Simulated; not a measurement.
# RbSi3Ge3: from a guess to a relaxed structure, part 3 of 3

The task: take a trial cell of RbSi3Ge3 to zero force and stress.

DFT PBE, scalar-relativistic, plane waves, PAW. The steps go on from the part before.

## (4) Full relaxation

The end of the coarse run is made exact in the group found at a tolerance of 0.06 Å and reduced to its primitive cell.

Input file input.yaml:

```yaml
crystal:
  lattice:
    - [6.9776821424, 0.0, 0.0]
    - [0.0, 6.9776821424, 0.0]
    - [0.0, 0.0, 6.9776821424]
  atoms:
    - { symbol: Rb, position: [0.5, 0.5, 0.5] }
    - { symbol: Rb, position: [0.0, 0.0, 0.0] }
    - { symbol: Si, position: [0.5, 0.0, 0.75] }
    - { symbol: Si, position: [0.75, 0.5, 0.0] }
    - { symbol: Si, position: [0.0, 0.75, 0.5] }
    - { symbol: Si, position: [0.5, 0.0, 0.25] }
    - { symbol: Si, position: [0.25, 0.5, 0.0] }
    - { symbol: Si, position: [0.0, 0.25, 0.5] }
    - { symbol: Ge, position: [0.0, 0.5, 0.75] }
    - { symbol: Ge, position: [0.75, 0.0, 0.5] }
    - { symbol: Ge, position: [0.5, 0.75, 0.0] }
    - { symbol: Ge, position: [0.0, 0.5, 0.25] }
    - { symbol: Ge, position: [0.25, 0.0, 0.5] }
    - { symbol: Ge, position: [0.5, 0.25, 0.0] }
basis:
  ecutwfc: 420
kpoints:
  mp_grid: { grid: [6, 6, 6] }
hamiltonian:
  xc: pbe
scf:
  occupations: { method: gaussian, width: 0.1 }
output:
  forces: true
  stress: true
  eigenvalues: true
  write_density: true
  write_potential: true
  elf: true
  volumetric_format: npy
relax:
  adjacent_minimum: "off"
  f_tol: 0.01
  max_steps: 80
  cell: { stress_tol: 0.05 }
```

Run with:

```sh
> dft run input.yaml --threads 1 --pin off --max-ram 2560MiB --backend cpu --events-out ev --progress --plain --runs-dir out
```

The log of the run:

```text
Warning: RAYON_NUM_THREADS=1 ignored (pool sized by the plan → 1); use --threads N
Engine: dft, aarch64-unknown-linux-gnu
Pseudopotentials: kind: paw
Pseudopotential: Rb, paw, valence charge 9, recommended cutoff 420 eV (normal), Rb.paw
Pseudopotential: Si, paw, valence charge 4, recommended cutoff 420 eV (normal), Si.paw
Pseudopotential: Ge, paw, valence charge 14, recommended cutoff 420 eV (normal), Ge.paw
Functional definition: PBE
  parameter kappa = 0.804
  parameter beta = 0.06672455060314922
  exchange = pbe_x(kappa = kappa, mu = beta*pi^2/3)
  correlation = pbe_c(beta = beta)
Crystal: 14 atoms, lattice volume = 339.730 Å³
Basis set: ecut = 420 eV, 6619 PW (Γ), exchange–correlation on 96×96×96 points (8 copies of the dense FFT grid, shifted against one another)
Bands: 77, of which v1, the nominal top of the filled ones, is band 63 counted from 1 (62 counted from 0)
Symmetry: 48 space group operations
Space group: Pm-3n (ITA 223), of the structure as read, at distance tolerance 7.0e-5 Å
k-points: 20 of 216
Non-local potential: Rb, projectors of the file, l = 0: 3, l = 1: 2, l = 2: 2
Non-local potential: Si, projectors of the file, l = 0: 2, l = 1: 2, l = 2: 2
Non-local potential: Ge, projectors of the file, l = 0: 2, l = 1: 2, l = 2: 3, l = 3: 1
PAW form: soft (Blöchl's): semilocal exchange-correlation on the pseudo side does not see the compensation charge
PAW one-centre angular grid: Rb, 110 points (default); XC on 64 Gauss nodes
PAW one-centre angular grid: Si, 110 points (default); XC on 64 Gauss nodes
PAW one-centre angular grid: Ge, 590 points (default); XC on 64 Gauss nodes
Initial density: superposition of atomic densities (neutral atoms: chi_scale 0, normalization atom), corrected by the library's trained network
Initial wavefunctions: pseudopotential atomic-orbital guess
Functional: x = pbe(κ = 0.804, μ = 0.2195149727645171), c = pbe(β = 0.06672455060314922)
SCF iter   1: F=—  HF=-36119.082606 eV  |F-HF|=—  |Δ(HF+E_count)|=         —  Δρ=1.73e-3  dr2=1.02e-2  ethr=1.77e-3  ⟨swp⟩=8.0  Hψ=6621  notcnv=0  defer=2
preconditioner: auto → Kerker (q_TF=auto, 2.313 Å⁻¹)  [metal: Δε(μ)=0.080 eV  Ē_g=8.817 eV  σ=0.100 eV  W_gap=0.42  n_scr=80 (ndim 8)  ℏωp=15.9 eV  f_vac=0.000  D(μ)=4.57/eV (n_scr^D=26)]
SCF iter   2: F=—  HF=-36119.080490 eV  |F-HF|=—  |Δ(HF+E_count)|=   2.12e-3  Δρ=1.30e-3  dr2=5.57e-3  ethr=8.11e-6  ⟨swp⟩=2.1  Hψ=2995  notcnv=0  defer=3
SCF iter   3: F=—  HF=-36119.080327 eV  |F-HF|=—  |Δ(HF+E_count)|=   1.63e-4  Δρ=5.04e-4  dr2=1.14e-3  ethr=4.42e-6  ⟨swp⟩=2.0  Hψ=2619  notcnv=0  defer=3
SCF iter   4: F=—  HF=-36119.079952 eV  |F-HF|=—  |Δ(HF+E_count)|=   3.75e-4  Δρ=3.22e-4  dr2=2.04e-4  ethr=9.03e-7  ⟨swp⟩=3.0  Hψ=2729  notcnv=0  defer=3
SCF iter   5: F=—  HF=-36119.079832 eV  |F-HF|=—  |Δ(HF+E_count)|=   1.20e-4  Δρ=6.35e-5  dr2=4.29e-5  ethr=1.62e-7  ⟨swp⟩=2.2  Hψ=2554  notcnv=0  defer=3
SCF iter   6: F=—  HF=-36119.080354 eV  |F-HF|=—  |Δ(HF+E_count)|=   5.21e-4  Δρ=5.36e-5  dr2=8.96e-6  ethr=3.41e-8  ⟨swp⟩=3.0  Hψ=2720  notcnv=0  defer=3
SCF iter   7: F=—  HF=-36119.080350 eV  |F-HF|=—  |Δ(HF+E_count)|=   4.02e-6  Δρ=1.67e-5  dr2=8.36e-7  ethr=7.11e-9  ⟨swp⟩=2.0  Hψ=2612  notcnv=0  defer=3
SCF iter   8: F=-36119.080349 eV  HF=-36119.080349 eV  |F-HF|=1.90e-8  |Δ(HF+E_count)|=   2.31e-7  Δρ=3.19e-6  dr2=2.81e-8  ethr=7.94e-11  ⟨swp⟩=13.6  Hψ=12835  notcnv=0
SCF 1 converged in 8 iterations: F = -36119.080349 eV  dr2 = 2.81e-8
relax step   1: F+E_penalty+E_count = -36119.08034948 eV  Δ(F+E_penalty+E_count) = +0.000e0 eV  max|allowed force component| = 6.061e-18 eV/Å  Δτ_max = 0.0000 Å  P = +0.169 GPa  Ω = 339.730 Å³  (8 SCF iters, dr2 threshold 1.00e-7 eV, accepted)
Crystal: 14 atoms, lattice volume = 340.527 Å³
Basis set: ecut = 420 eV, 6667 PW (Γ), exchange–correlation on 96×96×96 points (8 copies of the dense FFT grid, shifted against one another)
Initial density: handed on by an earlier stage of this run
Initial wavefunctions: those handed on with the density
iter 1 solved again at ethr=3.43e-8 eV; its pass at ethr=3.10e-3 eV (dr2=4.32e-5 eV) is discarded
SCF iter   1: F=—  HF=-36119.080432 eV  |F-HF|=—  |Δ(HF+E_count)|=         —  Δρ=8.68e-5  dr2=3.11e-5  ethr=3.43e-8  ⟨swp⟩=2.8  Hψ=6865  notcnv=0
preconditioner: auto → Kerker (q_TF=auto, 2.312 Å⁻¹)  [metal: Δε(μ)=0.078 eV  Ē_g=8.809 eV  σ=0.100 eV  W_gap=0.40  n_scr=80 (ndim 8)  ℏωp=15.8 eV  f_vac=0.000  D(μ)=4.61/eV (n_scr^D=26)]
SCF iter   2: F=—  HF=-36119.080781 eV  |F-HF|=—  |Δ(HF+E_count)|=   3.50e-4  Δρ=5.54e-5  dr2=1.47e-5  ethr=2.47e-8  ⟨swp⟩=1.0  Hψ=1540  notcnv=0
SCF iter   3: F=—  HF=-36119.080779 eV  |F-HF|=—  |Δ(HF+E_count)|=   2.07e-6  Δρ=1.07e-5  dr2=1.29e-6  ethr=1.17e-8  ⟨swp⟩=2.0  Hψ=1873  notcnv=0
SCF iter   4: F=—  HF=-36119.080779 eV  |F-HF|=—  |Δ(HF+E_count)|=   5.31e-8  Δρ=7.57e-6  dr2=4.22e-7  ethr=1.02e-9  ⟨swp⟩=2.0  Hψ=2680  notcnv=0
SCF iter   5: F=—  HF=-36119.080779 eV  |F-HF|=—  |Δ(HF+E_count)|=   1.29e-7  Δρ=3.52e-6  dr2=1.17e-7  ethr=3.35e-10  ⟨swp⟩=2.0  Hψ=2765  notcnv=0
SCF iter   6: F=-36119.080779 eV  HF=-36119.080779 eV  |F-HF|=2.17e-9  |Δ(HF+E_count)|=   3.34e-8  Δρ=1.16e-6  dr2=1.01e-8  ethr=5.65e-11  ⟨swp⟩=9.6  Hψ=9488  notcnv=0
SCF 2 converged in 6 iterations: F = -36119.080779 eV  dr2 = 1.01e-8
relax step   2: F+E_penalty+E_count = -36119.08077904 eV  Δ(F+E_penalty+E_count) = -4.296e-4 eV  max|allowed force component| = 1.553e-17 eV/Å  Δτ_max = 0.0000 Å  P = +0.042 GPa  Ω = 340.527 Å³  energy of the carried Pulay correction = -9.256e-5 eV  (6 SCF iters, dr2 threshold 7.12e-8 eV, accepted)
Initial wavefunctions: pseudopotential atomic-orbital guess (no wavefunctions were taken with the density)
iter 1 solved again at ethr=3.31e-7 eV; its pass at ethr=3.10e-3 eV (dr2=4.17e-4 eV) is discarded
SCF iter   1: F=—  HF=-36119.075586 eV  |F-HF|=—  |Δ(HF+E_count)|=         —  Δρ=2.62e-4  dr2=5.01e-6  ethr=3.31e-7  ⟨swp⟩=3.3  Hψ=10427  notcnv=0
SCF iter   2: F=—  HF=-36119.079652 eV  |F-HF|=—  |Δ(HF+E_count)|=   4.07e-3  Δρ=1.32e-4  dr2=1.23e-6  ethr=3.98e-9  ⟨swp⟩=2.1  Hψ=2770  notcnv=0
SCF iter   3: F=—  HF=-36119.080862 eV  |F-HF|=—  |Δ(HF+E_count)|=   1.21e-3  Δρ=4.16e-6  dr2=9.39e-9  ethr=9.79e-10  ⟨swp⟩=2.0  Hψ=2777  notcnv=0
SCF iter   4: F=—  HF=-36119.080863 eV  |F-HF|=—  |Δ(HF+E_count)|=   1.00e-6  Δρ=8.09e-7  dr2=2.99e-9  ethr=7.46e-12  ⟨swp⟩=2.0  Hψ=2773  notcnv=0
SCF iter   5: F=—  HF=-36119.080863 eV  |F-HF|=—  |Δ(HF+E_count)|=   1.43e-8  Δρ=4.93e-7  dr2=1.74e-9  ethr=2.37e-12  ⟨swp⟩=2.0  Hψ=2363  notcnv=0
SCF iter   6: F=—  HF=-36119.080863 eV  |F-HF|=—  |Δ(HF+E_count)|=   2.93e-9  Δρ=2.20e-7  dr2=4.84e-10  ethr=1.38e-12  ⟨swp⟩=3.0  Hψ=2920  notcnv=0
SCF iter   7: F=-36119.080863 eV  HF=-36119.080863 eV  |F-HF|=5.82e-11  |Δ(HF+E_count)|=  2.91e-11  Δρ=1.31e-7  dr2=1.31e-10  ethr=1.00e-12  ⟨swp⟩=8.4  Hψ=7924  notcnv=0
SCF 3 converged in 7 iterations: F = -36119.080863 eV  dr2 = 1.31e-10
relax step   3: F+E_penalty+E_count = -36119.08086256 eV  Δ(F+E_penalty+E_count) = -8.351e-5 eV  max|allowed force component| = 1.549e-17 eV/Å  Δτ_max = 0.0000 Å  P = +0.042 GPa  Ω = 340.527 Å³  stress off target by 4.18e-2 GPa  SCF on the basis re-selected at this cell (its energy is not comparable with the rows above)  (7 SCF iters)
basis re-selected at this cell: Δ(F+E_penalty+E_count) = -8.351e-5 eV, ΔP = +0.000 GPa vs the last step (what re-selecting the basis moved, of the pressure what is left beyond the Pulay correction that the steps carried, after the strain that the cell walked since its last selection, with what the two solves' SCF thresholds leave and, on support functions, any second-order correction that the steps lacked; it is no measure of the basis error at this ecutwfc). This SCF's stress stands 4.18e-2 GPa from its target on what of the cell is left free (relax.cell.stress_tol is 5.00e-2 GPa) and its largest allowed force component is 1.55e-17 eV/Å (relax.f_tol is 1.00e-2 eV/Å): within both
SCF converged after 7 iterations
Free energy (F): -36119.080863 eV
Harris-Foulkes:  -36119.080863 eV  (|F-HF|=5.82e-11)
Internal energy: -36119.057807 eV  (E = F + TS)
E sigma→0 (E₀):  -36119.069335 eV
Entropy (-TS):   -0.023056 eV (-1.647 meV/atom)
Fermi energy:    7.335907 eV
--- Per-component energies (eV) ---
  E_band       = -1083.410690
  E_kinetic    = 1290.043448
  E_local      = -17505.455440  (includes V_loc(G=0)·N_el)
  E_nonlocal   = 3010.394675
  E_hartree    = 7512.479002
  E_xc         = -1044.279812
  E_vxc        = -940.022070  (∫ρ·V_xc dr)
  E_paw        = -20429.323428  (= ΣΔE_a)
  E_vpaw       = -1963.332659  (= ΣTr[D̂ρ^β])
  E_aug_tail   = 0.002087  (compensation charges beyond the density's cutoff)
  E_ewald      = -8952.918338
  E_smearing   = -0.023056  (= −TS)
  E_closure    = -0.000000  (closes the sum)
  Σ components = -36119.080863   (vs F -36119.080863, Δ=0.00e0)
--- Forces (eV/Å), atoms counted from 1 ---
  atom   1  Rb     0.00000000    -0.00000000     0.00000000
  atom   2  Rb    -0.00000000    -0.00000000    -0.00000000
  atom   3  Si    -0.00000000    -0.00000000    -0.00000000
  atom   4  Si    -0.00000000    -0.00000000     0.00000000
  atom   5  Si     0.00000000     0.00000000    -0.00000000
  atom   6  Si     0.00000000     0.00000000     0.00000000
  atom   7  Si     0.00000000     0.00000000     0.00000000
  atom   8  Si    -0.00000000    -0.00000000     0.00000000
  atom   9  Ge     0.00000000     0.00000000     0.00000000
  atom  10  Ge     0.00000000     0.00000000     0.00000000
  atom  11  Ge    -0.00000000    -0.00000000    -0.00000000
  atom  12  Ge     0.00000000    -0.00000000    -0.00000000
  atom  13  Ge    -0.00000000    -0.00000000    -0.00000000
  atom  14  Ge     0.00000000     0.00000000     0.00000000
  max |Σ_I F_I| component: 4.92e-18 eV/Å
--- Stress (GPa, compression-positive) ---
        0.041751       0.000000      -0.000000
        0.000000       0.041751      -0.000000
       -0.000000      -0.000000       0.041751
  P = ⅓ Tr σ = 0.0418 GPa (0.418 kbar)
--- Band table (eV; the first three rows and the last of 20) ---
  k-point 0: bands = ["-20.5713", "-20.5707", "-17.3681", "-17.3681", "-17.3681", "-17.3623", "-17.3623", "-17.3623", "-17.3565", "-17.3561", "-17.3561", "-17.3550", "-17.3550", "-17.3545", "-17.3545", "-17.3545", "-17.3540", "-17.3540", "-17.3540", "-17.3529", "-17.3529", "-17.3529", "-17.3526", "-17.3437", "-17.3423", "-17.3423", "-17.3423", "-17.3402", "-17.3402", "-17.3271", "-17.3271", "-17.3271", "-4.9007", "-4.7486", "-4.7486", "-4.7486", "-4.7070", "-4.7070", "-4.7070", "-3.5228", "-3.5228", "-1.3686", "-1.3686", "-1.3686", "-0.4167", "-0.4167", "-0.4167", "-0.3974", "-0.3974", "1.5917", "3.9511", "3.9511", "3.9511", "4.8231", "4.8231", "4.8231", "4.9069", "4.9069", "4.9069", "6.8153", "6.8153", "6.8153", "7.0122", "7.0122", "7.0122", "7.6561", "8.5838", "8.5838", "9.0355", "9.0355", "9.0355", "9.5039", "9.6848", "10.5472", "11.3416", "11.3416", "11.4265"]
  k-point 1: bands = ["-20.5712", "-20.5707", "-17.3678", "-17.3678", "-17.3678", "-17.3628", "-17.3620", "-17.3620", "-17.3563", "-17.3561", "-17.3552", "-17.3550", "-17.3550", "-17.3550", "-17.3545", "-17.3541", "-17.3541", "-17.3541", "-17.3540", "-17.3529", "-17.3529", "-17.3528", "-17.3526", "-17.3436", "-17.3423", "-17.3423", "-17.3423", "-17.3403", "-17.3403", "-17.3290", "-17.3271", "-17.3271", "-4.9314", "-4.7787", "-4.7448", "-4.7448", "-4.7088", "-4.7088", "-4.6088", "-3.6120", "-3.4428", "-1.6667", "-1.3652", "-1.3652", "-0.8234", "-0.4351", "-0.4351", "-0.4031", "0.5281", "1.7873", "3.9186", "3.9186", "4.0019", "4.5013", "4.7236", "4.7236", "4.8237", "5.0431", "5.0431", "5.7779", "6.7389", "6.7389", "6.8215", "7.3530", "7.3530", "7.8484", "8.3940", "8.6330", "9.0455", "9.0455", "9.6725", "9.9115", "10.0422", "10.7331", "11.0057", "11.0057", "11.2571"]
  k-point 2: bands = ["-20.5711", "-20.5708", "-17.3671", "-17.3671", "-17.3669", "-17.3641", "-17.3610", "-17.3610", "-17.3566", "-17.3566", "-17.3562", "-17.3561", "-17.3549", "-17.3549", "-17.3544", "-17.3541", "-17.3541", "-17.3541", "-17.3530", "-17.3529", "-17.3529", "-17.3527", "-17.3487", "-17.3432", "-17.3425", "-17.3423", "-17.3423", "-17.3404", "-17.3403", "-17.3343", "-17.3271", "-17.3271", "-4.9471", "-4.8482", "-4.7351", "-4.7351", "-4.7143", "-4.7143", "-4.3962", "-3.8402", "-3.2042", "-2.2757", "-1.3579", "-1.3579", "-0.7349", "-0.4720", "-0.4720", "-0.4445", "1.6740", "2.3073", "3.7958", "3.9377", "3.9377", "4.1478", "4.3554", "4.3847", "4.3847", "4.6157", "5.5352", "5.5352", "6.4969", "6.4969", "6.5615", "7.0594", "8.1535", "8.1535", "8.7643", "8.8862", "9.1197", "9.1197", "10.0700", "10.1803", "10.1803", "10.6212", "10.6212", "10.6986", "11.0654"]
  k-point 19: bands = ["-20.5709", "-20.5709", "-17.3618", "-17.3618", "-17.3618", "-17.3618", "-17.3618", "-17.3618", "-17.3587", "-17.3587", "-17.3587", "-17.3587", "-17.3567", "-17.3567", "-17.3533", "-17.3533", "-17.3533", "-17.3533", "-17.3533", "-17.3533", "-17.3423", "-17.3423", "-17.3423", "-17.3423", "-17.3423", "-17.3423", "-17.3411", "-17.3411", "-17.3411", "-17.3411", "-17.3411", "-17.3411", "-4.7982", "-4.7982", "-4.7982", "-4.7982", "-4.7982", "-4.7982", "-3.2234", "-3.2234", "-3.2234", "-3.2234", "-3.2234", "-3.2234", "1.4719", "1.4719", "1.4719", "1.4719", "1.4719", "1.4719", "2.3861", "2.3861", "4.1109", "4.1109", "4.1109", "4.1109", "4.1109", "4.1109", "4.8567", "4.8567", "4.8567", "4.8567", "8.8911", "8.8911", "8.8911", "8.8911", "8.8911", "8.8911", "9.6421", "9.6421", "9.6421", "9.6421", "10.1609", "10.1609", "10.1609", "10.1609", "10.1609"]
--- Relaxed structure (2 steps of the walk, 2 accepted, 1 SCFs on fresh bases) ---
  F+E_penalty+E_count = -36119.08086256 eV   max|allowed force component| = 1.549e-17 eV/Å   (the final SCF, on the basis selected at the relaxed cell)
  cell:  # Å, volume = 340.5269 Å³
    - [6.983135786026727, 0.0, 0.0]
    - [1.6049416203226965e-35, 6.983135786026727, 8.024708101613482e-36]
    - [-1.6049416203226965e-35, 8.024708101613482e-36, 6.983135786026727]
  atoms:
    - { symbol: Rb, position: [0.5, 0.5, 0.5] }
    - { symbol: Rb, position: [2.875133868900108e-36, 1.232200229528619e-37, 8.625401606700324e-37] }
    - { symbol: Si, position: [0.5, 1.2773809046113337e-35, 0.75] }
    - { symbol: Si, position: [0.75, 0.5, 2.5876204820100972e-36] }
    - { symbol: Si, position: [-1.2650589023160476e-35, 0.75, 0.5] }
    - { symbol: Si, position: [0.5, 1.4498889367453402e-35, 0.25] }
    - { symbol: Si, position: [0.25, 0.5, 2.8751338689001084e-37] }
    - { symbol: Si, position: [-1.7250803213400644e-36, 0.25, 0.5] }
    - { symbol: Ge, position: [5.175240964020194e-36, 0.5, 0.75] }
    - { symbol: Ge, position: [0.75, -5.627047714847354e-36, 0.5] }
    - { symbol: Ge, position: [0.5, 0.75, 2.5876204820100972e-36] }
    - { symbol: Ge, position: [2.1275990629860795e-35, 0.5, 0.25] }
    - { symbol: Ge, position: [0.25, -1.827763673800783e-35, 0.5] }
    - { symbol: Ge, position: [0.5, 0.25, -2.5876204820100966e-36] }
```

Wall time 2.5 min (1 thread of Arm Neoverse V1, shared host); peak memory 0.77 GiB.

The steps of the relaxation:

| step | energy from step 1 (eV/cell) | largest force component (eV/Å) | pressure (GPa) | volume (Å³) |
| --- | --- | --- | --- | --- |
| 1 | 0.0000 | 0.0000 | 0.17 | 339.73 |
| 2 | -0.0004 | 0.0000 | 0.04 | 340.53 |
| 3 | -0.0005 | 0.0000 | 0.04 | 340.53 |

Step 1 is the start. Step 3 repeats the geometry before it on a plane-wave basis chosen anew for that cell, so its energy need not be comparable with the rows above.

|  | before | after | change |
| --- | --- | --- | --- |
| a (Å) | 6.978 | 6.983 | +0.1 % |
| b (Å) | 6.978 | 6.983 | +0.1 % |
| c (Å) | 6.978 | 6.983 | +0.1 % |
| volume (Å³/atom) | 24.27 | 24.32 | +0.2 % |
| shortest distance (Å) | 2.467 | 2.469 | +0.1 % |
| space group (0.01 Å) | Pm-3n | Pm-3n | same |

The run keeps the 48 symmetry operations of the start, so it could not have lowered the symmetry.

Density in a lattice plane of the grid's cell (edges 6.98 and 6.98 Å, at 0.000 of the third edge), which holds Rb and Si and Ge.

Ten even steps from ' ' (0.01 e/Å³) to '@' (46.41 e/Å³):
```
                                                
                                                
                                                
                                                
                                                
                                                
                                                
                                                
          ..--..                  ..--..        
          ==@@==                  ==@@==        
          ..--..                  ..--..        
                                                
                                                
                                                
                                                
                                                
                                                
                                                
                                                
                                                
```
Columns run along the first of these edges and rows up along the second, over one cell in 24 and 20 even steps from the bottom left corner. Atoms in the plane (fractional): Rb at (0.00, 0.00), Si at (0.50, 0.75), Si at (0.50, 0.25), Ge at (0.75, 0.50), Ge at (0.25, 0.50).

ELF in the same plane.

Values, 12 rows by 12 columns:
```
0.80 0.88 0.43 0.04 0.22 0.41 0.49 0.41 0.22 0.04 0.43 0.88
0.67 0.43 0.04 0.11 0.49 0.56 0.43 0.56 0.49 0.11 0.04 0.43
0.03 0.03 0.11 0.40 0.73 0.50 0.51 0.50 0.73 0.40 0.11 0.03
0.10 0.21 0.41 0.51 0.81 0.85 0.46 0.85 0.81 0.51 0.41 0.21
0.14 0.37 0.36 0.21 0.44 0.68 0.50 0.68 0.44 0.21 0.36 0.37
0.17 0.38 0.21 0.14 0.21 0.39 0.18 0.39 0.21 0.14 0.21 0.38
0.14 0.37 0.36 0.21 0.44 0.68 0.50 0.68 0.44 0.21 0.36 0.37
0.10 0.21 0.41 0.51 0.81 0.85 0.46 0.85 0.81 0.51 0.41 0.21
0.03 0.03 0.11 0.40 0.73 0.50 0.51 0.50 0.73 0.40 0.11 0.03
0.67 0.43 0.04 0.11 0.49 0.56 0.43 0.56 0.49 0.11 0.04 0.43
0.80 0.88 0.43 0.04 0.22 0.41 0.49 0.41 0.22 0.04 0.43 0.88
0.00 0.80 0.67 0.03 0.10 0.14 0.17 0.14 0.10 0.03 0.67 0.80
```
Columns run along the first of these edges and rows up along the second, over one cell in 12 and 12 even steps from the bottom left corner. Atoms in the plane (fractional): Rb at (0.00, 0.00), Si at (0.50, 0.75), Si at (0.50, 0.25), Ge at (0.75, 0.50), Ge at (0.25, 0.50).

Both are smooth fields of the valence electrons: close to the nuclei they are not physical.

The highest ELF values outside the cores: 0.90 on the Si–Ge line, 1.0 Å from Si.

## (5) Changing settings: dispersion d4

Changes to input.yaml since step 4:

```diff
@@ -2,5 +2,5 @@
   lattice:
-    - [6.9776821424, 0.0, 0.0]
-    - [0.0, 6.9776821424, 0.0]
-    - [0.0, 0.0, 6.9776821424]
+    - [6.983135786, 0.0, 0.0]
+    - [0.0, 6.983135786, 0.0]
+    - [0.0, 0.0, 6.983135786]
   atoms:
@@ -26,2 +26,3 @@
   xc: pbe
+  dispersion: d4
 scf:
@@ -30,12 +31,3 @@
   forces: true
+  eigenvalues: true
   stress: true
-  eigenvalues: true
-  write_density: true
-  write_potential: true
-  elf: true
-  volumetric_format: npy
-relax:
-  adjacent_minimum: "off"
-  f_tol: 0.01
-  max_steps: 80
-  cell: { stress_tol: 0.05 }
```

Run with:

```sh
> dft run input.yaml --threads 1 --pin off --max-ram 2560MiB --backend cpu --events-out ev --progress --plain --runs-dir out
```

The log of the run, shortened:

```text
Warning: RAYON_NUM_THREADS=1 ignored (pool sized by the plan → 1); use --threads N
[...]
[... 5 set-up lines as earlier in the session ...]
[...]
Crystal: 14 atoms, lattice volume = 340.527 Å³
[...]
  atom   5  Si    -0.00000000     0.00000000     0.00000000
  atom   6  Si    -0.00000000     0.00000000     0.00000000
  atom   7  Si     0.00000000     0.00000000    -0.00000000
  atom   8  Si     0.00000000     0.00000000     0.00000000
[...]
--- Stress (GPa, compression-positive) ---
       -1.610663       0.000000       0.000000
        0.000000      -1.610663       0.000000
        0.000000       0.000000      -1.610663
  P = ⅓ Tr σ = -1.6107 GPa (-16.107 kbar)
--- Band table (eV; the first three rows and the last of 20) ---
[...]
```

Wall time 40 s (1 thread of Arm Neoverse V1, shared host); peak memory 0.75 GiB.

```csv
run,ending,energy change,pressure (GPa),gap (eV),force (eV/Å),cycles,time
step 4,converged,0,0.0,0.00,0.00,-,2.5 min
variant,converged,-253.5 meV/atom (offset of the dispersion model),-1.6,0.00,0.00,8,40 s
```

Changing the dispersion term moves the energy by -253.5 meV/atom, and the pressure goes from 0.0 to -1.6 GPa. The dispersion term adds attraction between atoms and pulls the pressure down.

## (6) Results

The summary covers parts 1 to 3. Changes of volume or cell count from the first structure of part 1.

```
                              quantity                                                                      value
symmetry at the end (tolerance 0.05 Å)                                                space group Pm-3n (No. 223)
                     conventional cell  a = 6.983 Å, b = 6.983 Å, c = 6.983 Å, α = 90.00°, β = 90.00°, γ = 90.00°
                                volume                                                              24.32 Å³/atom
              energy over the elements                                                              +0.03 eV/atom
                       gap on the mesh                                                               none (metal)
```

What this shows: The space group Pm-3n (No. 223) is kept, and the volume per atom grows by 23.3 % from the first guess. The formation energy of this structure is too near zero to say whether it is bound against the elements. No finished test with a distortion of lower symmetry is shown, so the end may be a saddle point.
